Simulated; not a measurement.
# SnSb2: one candidate structure, part 2 of 3

Where does SnSb2 go from the start given, fluorite type (Fm-3m, No. 225)?

DFT PBE, scalar-relativistic, plane waves, PAW.

## (4) Full relaxation

The input, input.yaml:

```yaml
crystal:
  lattice:
    - [0.0, 3.6534591374, 3.6534591374]
    - [3.6534591374, 0.0, 3.6534591374]
    - [3.6534591374, 3.6534591374, 0.0]
  atoms:
    - { symbol: Sn, position: [0.0, 0.0, 0.0] }
    - { symbol: Sb, position: [0.25, 0.25, 0.25] }
    - { symbol: Sb, position: [0.75, 0.75, 0.75] }
basis:
  ecutwfc: 420
kpoints:
  mp_grid: { grid: [12, 12, 12] }
hamiltonian:
  xc: pbe
scf:
  occupations: { method: gaussian, width: 0.1 }
output:
  forces: true
  stress: true
  eigenvalues: true
relax:
  adjacent_minimum: "off"
  f_tol: 0.01
  max_steps: 80
  cell: { stress_tol: 0.05 }
```

Command:

```console
> dft run input.yaml --threads 1 --pin off --max-ram 2560MiB --backend cpu --events-out ev --progress --plain --runs-dir out
```

Log:

```text
Warning: RAYON_NUM_THREADS=1 ignored (pool sized by the plan → 1); use --threads N
Engine: dft, x86_64-unknown-linux-gnu
Pseudopotentials: kind: paw
Pseudopotential: Sn, paw, valence charge 14, recommended cutoff 420 eV (normal), Sn.paw
Pseudopotential: Sb, paw, valence charge 15, recommended cutoff 420 eV (normal), Sb.paw
Functional definition: PBE
  parameter kappa = 0.804
  parameter beta = 0.06672455060314922
  exchange = pbe_x(kappa = kappa, mu = beta*pi^2/3)
  correlation = pbe_c(beta = beta)
Crystal: 3 atoms, lattice volume = 97.531 Å³
Basis set: ecut = 420 eV, 1917 PW (Γ), exchange–correlation on 72×72×72 points (8 copies of the dense FFT grid, shifted against one another)
Bands: 27, of which v1, the nominal top of the filled ones, is band 22 counted from 1 (21 counted from 0)
Symmetry: 48 space group operations
Space group: Fm-3m (ITA 225), of the structure as read, at distance tolerance 4.6e-5 Å
k-points: 72 of 1728
Non-local potential: Sn, projectors of the file, l = 0: 2, l = 1: 2, l = 2: 2, l = 3: 2
Non-local potential: Sb, projectors of the file, l = 0: 2, l = 1: 2, l = 2: 2, l = 3: 2
PAW form: soft (Blöchl's): semilocal exchange-correlation on the pseudo side does not see the compensation charge
PAW one-centre angular grid: Sn, 590 points (default); XC on 64 Gauss nodes
PAW one-centre angular grid: Sb, 590 points (default); XC on 64 Gauss nodes
Initial density: superposition of atomic densities (neutral atoms: chi_scale 0, normalization atom), corrected by the library's trained network
Initial wavefunctions: pseudopotential atomic-orbital guess
Functional: x = pbe(κ = 0.804, μ = 0.2195149727645171), c = pbe(β = 0.06672455060314922)
SCF iter   1: F=—  HF=-18992.286549 eV  |F-HF|=—  |Δ(HF+E_count)|=         —  Δρ=1.04e-3  dr2=1.41e-3  ethr=1.77e-3  ⟨swp⟩=6.2  Hψ=8531  notcnv=0
preconditioner: auto → LDOS  [metal: Δε(μ)=0.009 eV  Ē_g=7.345 eV  σ=0.100 eV  W_gap=0.05  n_scr=14 (ndim 8)  ℏωp=14.1 eV  f_vac=0.052  D(μ)=4.11/eV (n_scr^D=26)  β→1.0]
SCF iter   2: F=—  HF=-18992.285375 eV  |F-HF|=—  |Δ(HF+E_count)|=   1.17e-3  Δρ=5.40e-4  dr2=2.98e-4  ethr=3.20e-6  ⟨swp⟩=2.1  Hψ=4171  notcnv=0
SCF iter   3: F=—  HF=-18992.285373 eV  |F-HF|=—  |Δ(HF+E_count)|=   1.33e-6  Δρ=3.69e-4  dr2=1.13e-4  ethr=6.78e-7  ⟨swp⟩=2.0  Hψ=3513  notcnv=0
SCF iter   4: F=—  HF=-18992.285326 eV  |F-HF|=—  |Δ(HF+E_count)|=   4.73e-5  Δρ=8.01e-5  dr2=6.64e-6  ethr=2.56e-7  ⟨swp⟩=2.0  Hψ=3508  notcnv=0
SCF iter   5: F=—  HF=-18992.285327 eV  |F-HF|=—  |Δ(HF+E_count)|=   1.50e-6  Δρ=2.45e-5  dr2=4.76e-7  ethr=1.51e-8  ⟨swp⟩=2.0  Hψ=3518  notcnv=0
SCF iter   6: F=-18992.285327 eV  HF=-18992.285327 eV  |F-HF|=7.36e-8  |Δ(HF+E_count)|=   9.97e-8  Δρ=1.19e-5  dr2=9.38e-8  ethr=2.27e-10  ⟨swp⟩=7.1  Hψ=9042  notcnv=0
SCF 1 converged in 6 iterations: F = -18992.285327 eV  dr2 = 9.38e-8
relax step   1: F+E_penalty+E_count = -18992.28532726 eV  Δ(F+E_penalty+E_count) = +0.000e0 eV  max|allowed force component| = 1.542e-17 eV/Å  Δτ_max = 0.0000 Å  P = -0.327 GPa  Ω = 97.531 Å³  (6 SCF iters, dr2 threshold 1.00e-7 eV, accepted)
Crystal: 3 atoms, lattice volume = 96.627 Å³
Initial density: handed on by an earlier stage of this run
Initial wavefunctions: those handed on with the density
iter 1 solved again at ethr=1.82e-7 eV; its pass at ethr=3.10e-3 eV (dr2=7.99e-5 eV) is discarded
SCF iter   1: F=—  HF=-18992.286205 eV  |F-HF|=—  |Δ(HF+E_count)|=         —  Δρ=1.37e-4  dr2=2.99e-5  ethr=1.82e-7  ⟨swp⟩=3.2  Hψ=10753  notcnv=0
preconditioner: auto → LDOS  [metal: Δε(μ)=0.007 eV  Ē_g=7.383 eV  σ=0.100 eV  W_gap=0.04  n_scr=14 (ndim 8)  ℏωp=14.1 eV  f_vac=0.056  D(μ)=4.09/eV (n_scr^D=26)  β→1.0]
SCF iter   2: F=—  HF=-18992.286206 eV  |F-HF|=—  |Δ(HF+E_count)|=   3.81e-7  Δρ=4.27e-5  dr2=4.75e-6  ethr=6.79e-8  ⟨swp⟩=1.0  Hψ=1944  notcnv=0
SCF iter   3: F=—  HF=-18992.286205 eV  |F-HF|=—  |Δ(HF+E_count)|=   3.04e-7  Δρ=1.75e-5  dr2=3.70e-7  ethr=1.08e-8  ⟨swp⟩=2.4  Hψ=2911  notcnv=0
SCF iter   4: F=-18992.286205 eV  HF=-18992.286206 eV  |F-HF|=7.93e-8  |Δ(HF+E_count)|=   4.40e-8  Δρ=9.71e-6  dr2=8.87e-8  ethr=6.06e-10  ⟨swp⟩=6.7  Hψ=7922  notcnv=0
SCF 2 converged in 4 iterations: F = -18992.286205 eV  dr2 = 8.87e-8
relax step   2: F+E_penalty+E_count = -18992.28620545 eV  Δ(F+E_penalty+E_count) = -8.782e-4 eV  max|allowed force component| = 1.403e-16 eV/Å  Δτ_max = 0.0000 Å  P = +0.077 GPa  Ω = 96.627 Å³  energy of the carried Pulay correction = +1.654e-4 eV  (4 SCF iters, dr2 threshold 2.67e-7 eV, accepted)
Crystal: 3 atoms, lattice volume = 96.799 Å³
iter 1 solved again at ethr=1.49e-8 eV; its pass at ethr=3.10e-3 eV (dr2=6.57e-6 eV) is discarded
SCF iter   1: F=—  HF=-18992.286212 eV  |F-HF|=—  |Δ(HF+E_count)|=         —  Δρ=2.63e-5  dr2=9.36e-7  ethr=1.49e-8  ⟨swp⟩=3.0  Hψ=10258  notcnv=0
preconditioner: auto → LDOS  [metal: Δε(μ)=0.008 eV  Ē_g=7.375 eV  σ=0.100 eV  W_gap=0.04  n_scr=14 (ndim 8)  ℏωp=14.1 eV  f_vac=0.056  D(μ)=4.10/eV (n_scr^D=26)  β→1.0]
SCF iter   2: F=—  HF=-18992.286215 eV  |F-HF|=—  |Δ(HF+E_count)|=   2.88e-6  Δρ=1.00e-5  dr2=1.56e-7  ethr=2.13e-9  ⟨swp⟩=2.5  Hψ=3543  notcnv=0
SCF iter   3: F=—  HF=-18992.286215 eV  |F-HF|=—  |Δ(HF+E_count)|=   2.04e-8  Δρ=6.38e-6  dr2=3.43e-8  ethr=3.55e-10  ⟨swp⟩=2.0  Hψ=3545  notcnv=0
SCF iter   4: F=-18992.286215 eV  HF=-18992.286215 eV  |F-HF|=1.31e-9  |Δ(HF+E_count)|=   1.36e-8  Δρ=1.18e-6  dr2=3.32e-9  ethr=3.40e-11  ⟨swp⟩=4.9  Hψ=7102  notcnv=0
SCF 3 converged in 4 iterations: F = -18992.286215 eV  dr2 = 3.32e-9
relax step   3: F+E_penalty+E_count = -18992.28621483 eV  Δ(F+E_penalty+E_count) = -9.377e-6 eV  max|allowed force component| = 1.974e-16 eV/Å  Δτ_max = 0.0000 Å  P = -0.001 GPa  Ω = 96.799 Å³  energy of the carried Pulay correction = +1.338e-4 eV  (4 SCF iters, dr2 threshold 1.50e-8 eV, accepted)
Initial wavefunctions: pseudopotential atomic-orbital guess (no wavefunctions were taken with the density)
iter 1 solved again at ethr=4.03e-7 eV; its pass at ethr=3.10e-3 eV (dr2=1.77e-4 eV) is discarded
SCF iter   1: F=—  HF=-18992.286071 eV  |F-HF|=—  |Δ(HF+E_count)|=         —  Δρ=6.40e-6  dr2=6.12e-9  ethr=4.03e-7  ⟨swp⟩=3.0  Hψ=13094  notcnv=0
eigensolver tolerance schedule: the retry pair's looser diagonalisation over-reported the residual by 28941.52 of it (diagonalisation noise at an unbounded share of the residual, at the tolerance the schedule requests for it); recorded, not acted on — ethr = c·dr2/N_el stays at c = 1.0e-1
SCF iter   2: F=—  HF=-18992.286074 eV  |F-HF|=—  |Δ(HF+E_count)|=   2.78e-6  Δρ=1.66e-6  dr2=2.20e-9  ethr=1.39e-11  ⟨swp⟩=3.8  Hψ=5265  notcnv=0
SCF iter   3: F=—  HF=-18992.286074 eV  |F-HF|=—  |Δ(HF+E_count)|=  6.77e-10  Δρ=5.67e-7  dr2=6.03e-10  ethr=5.00e-12  ⟨swp⟩=3.0  Hψ=3828  notcnv=0
SCF iter   4: F=—  HF=-18992.286074 eV  |F-HF|=—  |Δ(HF+E_count)|=  1.75e-10  Δρ=3.47e-7  dr2=9.77e-11  ethr=1.37e-12  ⟨swp⟩=2.0  Hψ=3544  notcnv=0
SCF iter   5: F=-18992.286074 eV  HF=-18992.286074 eV  |F-HF|=0.00e0  |Δ(HF+E_count)|=  1.09e-11  Δρ=5.71e-8  dr2=1.01e-11  ethr=1.00e-12  ⟨swp⟩=6.2  Hψ=8414  notcnv=0
SCF 4 converged in 5 iterations: F = -18992.286074 eV  dr2 = 1.01e-11
relax step   4: F+E_penalty+E_count = -18992.28607383 eV  Δ(F+E_penalty+E_count) = +1.410e-4 eV  max|allowed force component| = 2.035e-16 eV/Å  Δτ_max = 0.0000 Å  P = -0.000 GPa  Ω = 96.799 Å³  stress off target by 4.43e-4 GPa  SCF on the basis re-selected at this cell (its energy is not comparable with the rows above)  (5 SCF iters)
basis re-selected at this cell: Δ(F+E_penalty+E_count) = +1.410e-4 eV, ΔP = +0.001 GPa vs the last step (what re-selecting the basis moved, of the pressure what is left beyond the Pulay correction that the steps carried, after the strain that the cell walked since its last selection, with what the two solves' SCF thresholds leave and, on support functions, any second-order correction that the steps lacked; it is no measure of the basis error at this ecutwfc). This SCF's stress stands 4.43e-4 GPa from its target on what of the cell is left free (relax.cell.stress_tol is 5.00e-2 GPa) and its largest allowed force component is 2.04e-16 eV/Å (relax.f_tol is 1.00e-2 eV/Å): within both
SCF converged after 5 iterations
Free energy (F): -18992.286074 eV
Harris-Foulkes:  -18992.286074 eV  (|F-HF|=0.00e0)
Internal energy: -18992.265592 eV  (E = F + TS)
E sigma→0 (E₀):  -18992.275833 eV
Entropy (-TS):   -0.020481 eV (-6.827 meV/atom)
Fermi energy:    8.857112 eV
--- Per-component energies (eV) ---
  E_band       = -478.289009
  E_kinetic    = 597.882184
  E_local      = -4384.184407  (includes V_loc(G=0)·N_el)
  E_nonlocal   = 690.375193
  E_hartree    = 2122.216186
  E_xc         = -658.536889
  E_vxc        = -287.108556  (∫ρ·V_xc dr)
  E_paw        = -13284.441941  (= ΣΔE_a)
  E_vpaw       = -1339.685927  (= ΣTr[D̂ρ^β])
  E_aug_tail   = -0.000004  (compensation charges beyond the density's cutoff)
  E_ewald      = -4075.575914
  E_smearing   = -0.020481  (= −TS)
  E_closure    = 0.000000  (closes the sum)
  Σ components = -18992.286074   (vs F -18992.286074, Δ=0.00e0)
--- Forces (eV/Å), atoms counted from 1 ---
  atom   1  Sn     0.00000000    -0.00000000     0.00000000
  atom   2  Sb    -0.00000000    -0.00000000    -0.00000000
  atom   3  Sb     0.00000000     0.00000000     0.00000000
  max |Σ_I F_I| component: 5.55e-17 eV/Å
--- Stress (GPa, compression-positive) ---
       -0.000443      -0.000000      -0.000000
       -0.000000      -0.000443      -0.000000
       -0.000000      -0.000000      -0.000443
  P = ⅓ Tr σ = -0.0004 GPa (-0.004 kbar)
--- Band table (eV; the first three rows and the last of 72) ---
  k-point 0: bands = ["-20.3222", "-20.3222", "-20.3144", "-20.3144", "-20.3144", "-20.2984", "-20.2984", "-20.2984", "-20.2757", "-20.2757", "-12.7119", "-12.7119", "-12.7119", "-12.6933", "-12.6933", "-2.8501", "1.5331", "5.0498", "6.7083", "6.7083", "6.7083", "7.6065", "7.6065", "7.6065", "10.8596", "10.8596", "10.8596"]
  k-point 1: bands = ["-20.3214", "-20.3214", "-20.3141", "-20.3141", "-20.3141", "-20.2986", "-20.2986", "-20.2986", "-20.2765", "-20.2765", "-12.7121", "-12.7118", "-12.7118", "-12.6933", "-12.6933", "-2.7968", "1.4503", "4.7745", "6.5246", "6.6188", "6.6188", "7.6740", "7.6740", "8.2422", "10.8193", "10.8259", "10.8259"]
  k-point 2: bands = ["-20.3191", "-20.3191", "-20.3135", "-20.3132", "-20.3132", "-20.2994", "-20.2994", "-20.2992", "-20.2788", "-20.2788", "-12.7124", "-12.7113", "-12.7113", "-12.6934", "-12.6934", "-2.6376", "1.2011", "4.1719", "6.4390", "6.4390", "6.5505", "7.7618", "7.7618", "9.2301", "10.8545", "10.8545", "10.8939"]
  k-point 71: bands = ["-20.3117", "-20.3117", "-20.3115", "-20.3103", "-20.3059", "-20.3059", "-20.3022", "-20.3010", "-20.2862", "-20.2862", "-12.7123", "-12.7123", "-12.7074", "-12.6942", "-12.6933", "-0.4362", "-0.4362", "0.8684", "4.2253", "6.8435", "6.8435", "8.5305", "10.8862", "10.9490", "11.0731", "13.0381", "13.0381"]
--- Relaxed structure (3 steps of the walk, 3 accepted, 1 SCFs on fresh bases) ---
  F+E_penalty+E_count = -18992.28607383 eV   max|allowed force component| = 2.035e-16 eV/Å   (the final SCF, on the basis selected at the relaxed cell)
  cell:  # Å, volume = 96.7991 Å³
    - [-7.0061365452314365e-34, 3.6442975240807125, 3.6442975240807125]
    - [3.6442975240807125, 1.0190744065791185e-34, 3.6442975240807125]
    - [3.6442975240807125, 3.6442975240807125, 8.534748155100114e-34]
  atoms:
    - { symbol: Sn, position: [6.973787652858398e-35, -7.266650126469249e-35, -3.349614541924112e-35] }
    - { symbol: Sb, position: [0.25000000000000006, 0.25000000000000006, 0.25000000000000006] }
    - { symbol: Sb, position: [0.7500000000000001, 0.7500000000000001, 0.7500000000000001] }
```

Wall time 35 s (1 thread of Intel Xeon Platinum 8488C (Sapphire Rapids), shared host); peak memory 0.51 GiB.

The steps of the relaxation:

```
step  E - E(step 1) (eV/cell)  largest force component (eV/Å)  pressure (GPa)  volume (Å³)
   1                   0.0000                          0.0000           -0.33        97.53
   2                  -0.0009                          0.0000            0.08        96.63
   3                  -0.0009                          0.0000            0.00        96.80
   4                  -0.0007                          0.0000            0.00        96.80
```

Step 1 is the start. Step 4 repeats the geometry before it on a plane-wave basis chosen anew for that cell, so its energy need not be comparable with the rows above.

Lengths and angles in the start's conventional setting:

|  | before | after | change |
| --- | --- | --- | --- |
| a (Å) | 7.307 | 7.289 | -0.3 % |
| b (Å) | 7.307 | 7.289 | -0.3 % |
| c (Å) | 7.307 | 7.289 | -0.3 % |
| volume (Å³/atom) | 32.51 | 32.27 | -0.8 % |
| shortest distance (Å) | 3.164 | 3.156 | -0.3 % |
| space group (0.01 Å) | Fm-3m | Fm-3m | same |

The run keeps the 48 symmetry operations of the start, so it could not have lowered the symmetry.

## (5) Reference for the rattle test

The input, input.yaml:

```yaml
crystal:
  lattice:
    - [0.0, -3.6442975241, -3.6442975241]
    - [-3.6442975241, 0.0, -3.6442975241]
    - [3.6442975241, 3.6442975241, -7.2885950482]
  atoms:
    - { symbol: Sn, position: [0.5, 0.5, 0.5] }
    - { symbol: Sn, position: [1.0, 1.0, 0.0] }
    - { symbol: Sb, position: [0.625, 0.625, 0.125] }
    - { symbol: Sb, position: [0.125, 0.125, 0.625] }
    - { symbol: Sb, position: [0.875, 0.875, 0.375] }
    - { symbol: Sb, position: [0.375, 0.375, 0.875] }
basis:
  ecutwfc: 420
kpoints:
  mp_grid: { grid: [6, 6, 6] }
hamiltonian:
  xc: pbe
scf:
  occupations: { method: gaussian, width: 0.1 }
output:
  forces: true
  stress: true
  eigenvalues: true
```

Command:

```console
> dft run input.yaml --threads 1 --pin off --max-ram 2560MiB --backend cpu --events-out ev --progress --plain --runs-dir out
```

Log, cut to the lines that bear on the results:

```text
Warning: RAYON_NUM_THREADS=1 ignored (pool sized by the plan → 1); use --threads N
[...]
Pseudopotentials: kind: paw
Pseudopotential: Sn, paw, valence charge 14, recommended cutoff 420 eV (normal), Sn.paw
Pseudopotential: Sb, paw, valence charge 15, recommended cutoff 420 eV (normal), Sb.paw
Functional definition: PBE
[...]
Crystal: 6 atoms, lattice volume = 193.598 Å³
[...]
  atom   3  Sb     0.00235209     0.00235209    -0.00235209
  atom   4  Sb     0.00235209     0.00235209    -0.00235209
  atom   5  Sb    -0.00235209    -0.00235209     0.00235209
  atom   6  Sb    -0.00235209    -0.00235209     0.00235209
[...]
--- Stress (GPa, compression-positive) ---
       -0.136856       0.091613      -0.091613
        0.091613      -0.136856      -0.091613
       -0.091613      -0.091613      -0.136856
  P = ⅓ Tr σ = -0.1369 GPa (-1.369 kbar)
--- Band table (eV; the first three rows and the last of 32) ---
[...]
```

Wall time 16 s (1 thread of Intel Xeon Platinum 8488C (Sapphire Rapids), shared host); peak memory 0.6 GiB.

The cell is 2 times the relaxed one, so that distortions of longer period can show.

(Part 2 of 3 ends here.)
